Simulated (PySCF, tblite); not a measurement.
# C4H13GeNSi: geometry, infrared bands and NMR shifts

Wanted: the infrared bands and NMR shifts of C4H13GeNSi (`C=C(C)[Si@H](C)[GeH2][NH2]`), by calculation.

Programs: tblite 0.8.0 and PySCF 2.14.0, with density-fitted response routines of our own. Each step states its level of theory. These are calculated values for one molecule in the gas phase, unless marked as measured. Atoms are numbered from 0 throughout.

### Step 1. The molecule as given

20 atoms, charge 0, multiplicity 1; geometry from: force field or distance geometry start.

Bonds of the start (Å): C0–C1 1.34, C1–C2 1.49, C1–Si3 1.85, Si3–C4 1.85, Si3–Ge5 2.30, Ge5–N6 1.85, C0–H7 1.08, C0–H8 1.06, C2–H9 1.13, C2–H10 1.11, C2–H11 1.10, Si3–H12 1.50, C4–H13 1.12, C4–H14 1.10, C4–H15 1.11, Ge5–H16 1.55, Ge5–H17 1.57, N6–H18 1.05, N6–H19 1.05.

### Step 2. Optimising the geometry with GFN2-xTB

The job: settings as JSON, then the geometry in Å.

```
{"job": {"kind": "relax", "xc": "GFN2-xTB", "basis": "xTB"}, "charge": 0, "multiplicity": 1}
C     -0.512200    -1.972700    -0.064400
C     -1.032600    -0.749600     0.119800
C     -2.516700    -0.609200     0.011300
Si     0.011800     0.723600     0.521800
C     -0.752900     2.295500    -0.088100
Ge     2.201400     0.479500    -0.155400
N      2.659900    -1.287300    -0.463900
H     -1.225100    -2.756400    -0.290100
H      0.519800    -2.221900    -0.007600
H     -2.894000    -0.557500     1.070100
H     -2.898500    -1.550000    -0.428600
H     -2.829600     0.289700    -0.532300
H      0.026800     0.777700     2.020900
H     -1.573700     2.096600    -0.823900
H     -1.151200     2.894300     0.738100
H     -0.008800     2.906400    -0.634400
H      2.549200     1.396000    -1.355600
H      3.085500     0.961500     1.053700
H      2.883700    -1.735000     0.454200
H      3.452200    -1.370400    -1.148600
```

The run is started by

```sh
$ OMP_NUM_THREADS=1 python probes_run.py task.json out
```

This one command runs all jobs of the session in turn.

Log:

```text
step      E/eV     max force
  0    -590.74920    1.782
  1    -590.90933    1.191
  2    -590.96618    0.822
  3    -591.00876    0.504
  4    -591.05797    0.387
  5    -591.07401    0.391
  6    -591.09978    0.307
  7    -591.11537    0.354
  8    -591.13354    0.420
  9    -591.14357    0.287
 10    -591.14919    0.127
 11    -591.15252    0.171
 12    -591.15625    0.184
 13    -591.16010    0.198
 14    -591.16325    0.126
 15    -591.16543    0.093
 16    -591.16719    0.141
 17    -591.16893    0.138
 18    -591.17055    0.085
 19    -591.17194    0.097
 20    -591.17330    0.093
 21    -591.17493    0.158
 22    -591.17695    0.179
 23    -591.17903    0.125
 24    -591.18074    0.092
 25    -591.18216    0.100
 26    -591.18370    0.145
 27    -591.18580    0.184
 28    -591.18863    0.172
 29    -591.19174    0.158
 30    -591.19431    0.154
 31    -591.19609    0.116
 32    -591.19753    0.088
 33    -591.19899    0.098
 34    -591.20048    0.107
 35    -591.20194    0.095
 36    -591.20338    0.132
 37    -591.20474    0.118
 38    -591.20619    0.111
 39    -591.20771    0.093
 40    -591.20879    0.084
 41    -591.20991    0.082
 42    -591.21089    0.089
 43    -591.21180    0.093
 44    -591.21281    0.094
 45    -591.21400    0.130
 46    -591.21523    0.125
 47    -591.21628    0.075
 48    -591.21728    0.070
 49    -591.21844    0.090
 50    -591.22009    0.135
 51    -591.22199    0.140
 52    -591.22381    0.103
 53    -591.22555    0.110
 54    -591.22785    0.145
 55    -591.23090    0.153
 56    -591.23389    0.163
 57    -591.23516    0.215
 58    -591.23844    0.096
 59    -591.24022    0.085
 60    -591.24344    0.149
 61    -591.24567    0.135
 62    -591.24716    0.083
 63    -591.24834    0.082
 64    -591.24951    0.083
 65    -591.25081    0.084
 66    -591.25206    0.079
 67    -591.25322    0.074
 68    -591.25453    0.083
 69    -591.25612    0.108
 70    -591.25769    0.112
 71    -591.25638    0.277
 72    -591.25977    0.085
 73    -591.26052    0.079
 74    -591.26254    0.090
 75    -591.26328    0.083
 76    -591.26437    0.068
 77    -591.26521    0.072
 78    -591.26622    0.097
 79    -591.26735    0.097
 80    -591.26845    0.076
 81    -591.26941    0.063
 82    -591.27039    0.074
 83    -591.27156    0.092
 84    -591.27282    0.091
 85    -591.27395    0.070
 86    -591.27471    0.066
 87    -591.27545    0.065
 88    -591.27628    0.061
 89    -591.27764    0.090
 90    -591.27856    0.101
 91    -591.27963    0.084
 92    -591.28050    0.065
 93    -591.28121    0.054
 94    -591.28163    0.043
 95    -591.28190    0.047
 96    -591.28218    0.043
 97    -591.28258    0.060
 98    -591.28312    0.063
 99    -591.28369    0.062
100    -591.28421    0.048
101    -591.28470    0.049
102    -591.28532    0.075
103    -591.28601    0.077
104    -591.28660    0.053
105    -591.28695    0.032
106    -591.28717    0.028
107    -591.28738    0.028
108    -591.28766    0.048
109    -591.28800    0.044
110    -591.28836    0.047
111    -591.28873    0.044
112    -591.28915    0.043
113    -591.28964    0.049
114    -591.29008    0.055
115    -591.29045    0.064
116    -591.29078    0.048
117    -591.29117    0.038
118    -591.29143    0.043
119    -591.29176    0.039
120    -591.29214    0.043
121    -591.29260    0.040
122    -591.29303    0.032
123    -591.29337    0.039
124    -591.29364    0.039
125    -591.29395    0.033
126    -591.29434    0.047
127    -591.29472    0.052
128    -591.29502    0.037
129    -591.29529    0.030
130    -591.29556    0.029
131    -591.29595    0.036
132    -591.29642    0.042
133    -591.29682    0.042
134    -591.29716    0.036
135    -591.29747    0.043
136    -591.29776    0.036
137    -591.29802    0.039
138    -591.29828    0.048
139    -591.29857    0.050
140    -591.29890    0.040
141    -591.29933    0.040
142    -591.29982    0.037
143    -591.30017    0.046
144    -591.30070    0.040
145    -591.30120    0.034
146    -591.30158    0.040
147    -591.30179    0.036
148    -591.30195    0.041
149    -591.30214    0.035
150    -591.30242    0.032
151    -591.30280    0.036
152    -591.30317    0.043
153    -591.30367    0.052
154    -591.30427    0.063
155    -591.30493    0.053
156    -591.30554    0.057
157    -591.30606    0.052
158    -591.30649    0.054
159    -591.30687    0.063
160    -591.30723    0.049
161    -591.30758    0.043
162    -591.30797    0.042
163    -591.30842    0.041
164    -591.30892    0.051
165    -591.30941    0.059
166    -591.30983    0.051
167    -591.31002    0.030
168    -591.31020    0.036
169    -591.31030    0.025
170    -591.31042    0.021
171    -591.31051    0.023
172    -591.31058    0.021
173    -591.31064    0.017
174    -591.31069    0.013
175    -591.31072    0.011
176    -591.31075    0.010
```

The steps of the relaxation: (not every step is listed)

| step | energy from step 0 (eV) | largest force (eV/Å) |
| --- | --- | --- |
| 0 | 0.0000 | 1.7822 |
| 1 | -0.1601 | 1.1913 |
| 2 | -0.2170 | 0.8219 |
| 3 | -0.2596 | 0.5037 |
| 4 | -0.3088 | 0.3875 |
| 5 | -0.3248 | 0.3906 |
| 6 | -0.3506 | 0.3066 |
| 7 | -0.3662 | 0.3542 |
| 8 | -0.3843 | 0.4201 |
| 24 | -0.4315 | 0.0916 |
| 40 | -0.4596 | 0.0842 |
| 56 | -0.4847 | 0.1630 |
| 72 | -0.5106 | 0.0850 |
| 88 | -0.5271 | 0.0606 |
| 104 | -0.5374 | 0.0532 |
| 120 | -0.5429 | 0.0426 |
| 136 | -0.5486 | 0.0361 |
| 152 | -0.5540 | 0.0432 |
| 168 | -0.5610 | 0.0362 |
| 171 | -0.5613 | 0.0228 |
| 172 | -0.5614 | 0.0212 |
| 173 | -0.5614 | 0.0165 |
| 174 | -0.5615 | 0.0127 |
| 175 | -0.5615 | 0.0114 |
| 176 | -0.5616 | 0.0097 |

Distances of close pairs at the start and the end, largest changes first:

| bond | before (Å) | after (Å) | change (Å) |
| --- | --- | --- | --- |
| Si3–C4 | 1.851 | 1.904 | +0.052 |
| C1–Si3 | 1.850 | 1.894 | +0.044 |
| Si3–Ge5 | 2.305 | 2.347 | +0.043 |
| N6–H19 | 1.050 | 1.011 | -0.040 |
| Ge5–H17 | 1.573 | 1.535 | -0.039 |
| C2–H9 | 1.125 | 1.089 | -0.036 |
| N6–H18 | 1.046 | 1.010 | -0.036 |
| Ge5–H16 | 1.550 | 1.516 | -0.034 |

The end geometry stands in the next job.

### Step 3. Infrared spectrum with GFN2-xTB

The job: settings as JSON, then the geometry in Å.

```
{"job": {"kind": "ir", "xc": "GFN2-xTB", "basis": "xTB"}, "charge": 0, "multiplicity": 1}
C     -0.704632    -1.716482    -0.881022
C     -1.123519    -0.765512    -0.057907
C     -2.523477    -0.751020     0.475971
Si     0.020532     0.642504     0.485003
C     -0.705097     2.306850    -0.087610
Ge     2.191198     0.367856    -0.365397
N      2.880156    -1.193401     0.285677
H     -1.345475    -2.523033    -1.206675
H      0.305465    -1.731519    -1.261046
H     -2.509891    -0.784305     1.564271
H     -3.099557    -1.597273     0.106552
H     -3.026299     0.169589     0.184023
H      0.058247     0.656836     1.965165
H     -0.833761     2.325153    -1.166557
H     -1.672697     2.495782     0.366282
H     -0.047316     3.128606     0.180553
H      2.387029     0.193564    -1.858079
H      3.143963     1.533668    -0.068707
H      2.755264    -1.352483     1.275121
H      3.844719    -1.394704     0.061346
```

Log:

```text
mode    cm-1     km/mol
  1      23.5      0.55
  2      37.5      0.41
  3      83.8      0.41
  4     109.6      0.47
  5     117.1      0.32
  6     135.8      0.73
  7     141.4      3.23
  8     161.1      1.83
  9     186.1     31.14
 10     236.0      0.54
 11     339.2     42.00
 12     372.7     14.50
 13     385.6      4.58
 14     401.0      5.46
 15     514.5    197.81
 16     598.5    245.71
 17     608.1     50.62
 18     622.3     49.89
 19     647.1    133.93
 20     665.5     75.40
 21     668.6     94.91
 22     682.7     25.34
 23     747.8     75.63
 24     801.5    344.05
 25     813.6    117.97
 26     827.7      8.38
 27     882.5    238.94
 28     910.9     41.06
 29     964.1     10.69
 30    1010.7     18.61
 31    1037.3      0.28
 32    1214.6      3.07
 33    1360.8      7.69
 34    1397.4      2.81
 35    1417.6      1.63
 36    1479.9      6.78
 37    1480.1      0.29
 38    1486.0      2.39
 39    1491.1      1.62
 40    1512.1     26.82
 41    1681.9      2.87
 42    1735.6    626.24
 43    1885.1    517.69
 44    2098.0    387.49
 45    3005.8     29.08
 46    3018.2     32.90
 47    3022.6     25.98
 48    3028.8     23.67
 49    3034.3     21.52
 50    3043.3     24.38
 51    3060.3     37.46
 52    3084.2     57.63
 53    3422.5      1.03
 54    3448.6      7.67
```

Which atoms move in the most intense modes:

| cm⁻¹ | km/mol | atoms |
| --- | --- | --- |
| 514 | 197.8 | N6 38 %, H18 22 %, H19 21 % |
| 598 | 245.7 | H16 41 %, H12 30 %, H18 12 % |
| 647 | 133.9 | H17 22 %, Si3 15 %, N6 11 % |
| 802 | 344.1 | H14 19 %, H18 18 %, H19 15 %, H15 14 % |
| 882 | 238.9 | H16 51 %, H17 43 % |
| 1736 | 626.2 | H17 95 % |
| 1885 | 517.7 | H16 95 % |
| 2098 | 387.5 | H12 97 % |

### Step 4. Nuclear shieldings: PBE0/pcSseg-1

The job, as its differences from that of step 3:

```diff
@@ -1,2 +1,2 @@
-{"job": {"kind": "ir", "xc": "GFN2-xTB", "basis": "xTB"}, "charge": 0, "multiplicity": 1}
+{"job": {"kind": "nmr", "xc": "PBE0", "basis": "pcSseg-1"}, "charge": 0, "multiplicity": 1}
 C     -0.704632    -1.716482    -0.881022
```

Level: GIAO PBE0/pcSseg-1 NMR shielding, non-relativistic, gas phase.

Log:

```text
coarse grid: 71808 points
cycle   1  E = -2580.4781605244  dE = -2.277e-01  |g| = 1.005e+00  |ddm| = 4.015e+00
cycle   2  E = -2580.4040862605  dE =  7.407e-02  |g| = 1.121e+00  |ddm| = 1.281e+00
cycle   3  E = -2580.5897567013  dE = -1.857e-01  |g| = 1.494e-01  |ddm| = 8.638e-01
cycle   4  E = -2580.5940873294  dE = -4.331e-03  |g| = 5.748e-02  |ddm| = 1.505e-01
cycle   5  E = -2580.5947254834  dE = -6.382e-04  |g| = 9.003e-03  |ddm| = 4.782e-02
cycle   6  E = -2580.5947438904  dE = -1.841e-05  |g| = 3.779e-03  |ddm| = 1.214e-02
cycle   7  E = -2580.5947472533  dE = -3.363e-06  |g| = 1.164e-03  |ddm| = 3.977e-03
final grid: 150624 points
cycle   8  E = -2580.5947509181  dE =  5.417e-07  |g| = 1.941e-03  |ddm| = 3.601e-03
cycle   9  E = -2580.5947488204  dE =  2.098e-06  |g| = 3.460e-03  |ddm| = 4.748e-03
cycle  10  E = -2580.5947518878  dE = -3.067e-06  |g| = 1.657e-04  |ddm| = 2.960e-03
cycle  11  E = -2580.5947518949  dE = -7.093e-09  |g| = 3.066e-05  |ddm| = 1.925e-04
cycle  12  E = -2580.5947518950  dE = -1.355e-10  |g| = 4.531e-06  |ddm| = 2.468e-05
converged SCF energy = -2580.5947518950

GIAO shielding tensors (ppm)
atom      isotropic    diamagn.    paramagn.     s11        s22        s33       span
  0 C       48.153     254.999    -206.846    -62.868     65.443    141.886    204.754
  1 C       36.864     264.897    -228.034    -78.310     14.473    174.427    252.737
  2 C      159.739     246.322     -86.583    143.418    149.368    186.432     43.015
  3 Si     385.071     883.147    -498.076    342.099    398.525    414.588     72.489
  4 C      192.395     253.898     -61.503    186.647    192.495    198.044     11.397
  5 Ge    1485.017    2759.451   -1274.433   1352.098   1417.244   1685.710    333.612
  6 N      277.132     317.394     -40.262    235.973    267.173    328.250     92.277
  7 H       25.524      31.463      -5.939     22.962     24.710     28.899      5.937
  8 H       25.489      33.807      -8.318     22.021     24.553     29.892      7.870
  9 H       29.661      29.202       0.459     25.580     28.450     34.953      9.373
 10 H       29.667      29.203       0.464     25.798     27.988     35.216      9.418
 11 H       29.572      29.630      -0.057     24.745     29.784     34.188      9.443
 12 H       27.052      30.746      -3.694     24.111     25.713     31.332      7.222
 13 H       31.666      31.725      -0.059     27.470     29.374     38.155     10.685
 14 H       31.119      30.679       0.440     25.872     28.908     38.576     12.704
 15 H       31.584      30.166       1.418     26.379     29.360     39.013     12.635
 16 H       26.954      31.165      -4.212     20.966     22.464     37.432     16.467
 17 H       26.622      29.968      -3.346     19.304     22.353     38.209     18.905
 18 H       32.510      32.980      -0.469     23.570     29.694     44.267     20.697
 19 H       32.270      29.680       2.590     23.025     27.624     46.160     23.134
```

Run time: 82 s. Hardware: 1 thread of Arm Neoverse N1, shared host; peak memory 0.9 GiB.

Shifts follow as δ = σ(reference) − σ, with reference shieldings (ppm) from runs at the same level and on the same kind of geometry: ¹H TMS 31.72, ¹³C TMS 186.9, ²⁹Si TMS 349.2, ¹⁵N NH3 267.7, ⁷³Ge GeMe4 1331. The references are single molecules in the gas phase, so shifts against H2O, NH3, PH3, H3PO4 or CFCl3 are not on the usual liquid scales and can be off by tens of ppm. Atoms listed in one row are averaged.

| atoms | environment | σ (ppm) | δ (ppm) |
| --- | --- | --- | --- |
| C1 | fully substituted alkene carbon | 36.9 | 150.1 |
| C0 | terminal =CH2 carbon | 48.2 | 138.8 |
| C2 | allylic methyl carbon | 159.7 | 27.2 |
| C4 | methyl carbon bonded to Si | 192.4 | -5.5 |
| H8 | hydrogen on a terminal =CH2 carbon | 25.49 | 6.23 |
| H7 | hydrogen on a terminal =CH2 carbon | 25.52 | 6.19 |
| H17 | hydrogen on a germanium bonded to N, Si | 26.62 | 5.09 |
| H16 | hydrogen on a germanium bonded to N, Si | 26.95 | 4.76 |
| H12 | hydrogen on a silicon bonded to 2 C, Ge | 27.05 | 4.66 |
| H9, H10, H11 | hydrogen on an allylic methyl carbon | 29.63 | 2.08 |
| H13, H14, H15 | hydrogen on a methyl carbon bonded to Si | 31.46 | 0.26 |
| H18, H19 | hydrogen on a nitrogen bonded to Ge | 32.39 | -0.67 |
| Si3 | silicon bonded to 2 C, Ge, H | 385.1 | -35.9 |
| Ge5 | germanium bonded to N, Si, 2 H | 1485 | -154 |
| N6 | nitrogen bonded to Ge, 2 H | 277.1 | -9.4 |

Charges from the same density, by scheme (e):

| atoms | Mulliken | IAO | Hirshfeld | ESP fit |
| --- | --- | --- | --- | --- |
| C0 | -0.08 | -0.30 | -0.10 | -0.62 |
| C1 | -0.62 | -0.23 | -0.08 | 0.22 |
| C2 | -0.18 | -0.42 | -0.12 | -0.47 |
| Si3 | 0.76 | 0.63 | 0.28 | 0.31 |
| C4 | -0.62 | -0.71 | -0.21 | -0.67 |
| Ge5 | 0.13 | 0.47 | 0.27 | 0.43 |
| N6 | -0.68 | -0.81 | -0.33 | -1.00 |

Mayer bond orders: C0–C1 1.98, C1–C2 1.05, C1–Si3 0.84, Si3–C4 0.96, Si3–Ge5 0.91, Ge5–N6 0.91.

### Step 5. What came out

| quantity | value |
| --- | --- |
| strongest single infrared mode (GFN2-xTB) | 1736 cm⁻¹, 626 km/mol |
| zero-point energy (GFN2-xTB) | 96.0 kcal/mol |
| ¹³C shifts against TMS (PBE0/pcSseg-1) | 150.1, 138.8, 27.2, -5.5 ppm |
| ¹H shifts against TMS (PBE0/pcSseg-1, means over atoms taken as alike) | 6.23, 6.19, 5.09, 4.76, 4.66, 2.08, 0.26, -0.67 ppm |
| ²⁹Si shifts against TMS (PBE0/pcSseg-1) | -35.9 ppm |
| ⁷³Ge shifts against GeMe4 (PBE0/pcSseg-1) | -154 ppm |
| ¹⁵N shifts against NH3 (PBE0/pcSseg-1) | -9.4 ppm |

What this shows: Relaxing lowered the energy by 0.562 eV in 176 steps; the close pair that moved most is Si3–C4, from 1.851 to 1.904 Å. No mode is imaginary among the 54: a minimum at this level. The strongest single mode, at 1736 cm⁻¹, moves mainly H17. Unscaled tight-binding wavenumbers are off by several per cent, some by more. Its intensities can rank the bands wrongly. The most deshielded carbon is C1 (fully substituted alkene carbon), at 150.1 ppm: as expected for a trigonal carbon in a double bond. At PBE0/pcSseg-1: The largest span, 334 ppm, is at Ge5, where the paramagnetic term is -1274 ppm. Spin-orbit coupling is left out, which matters for shieldings and couplings at and beside the heavy atoms.
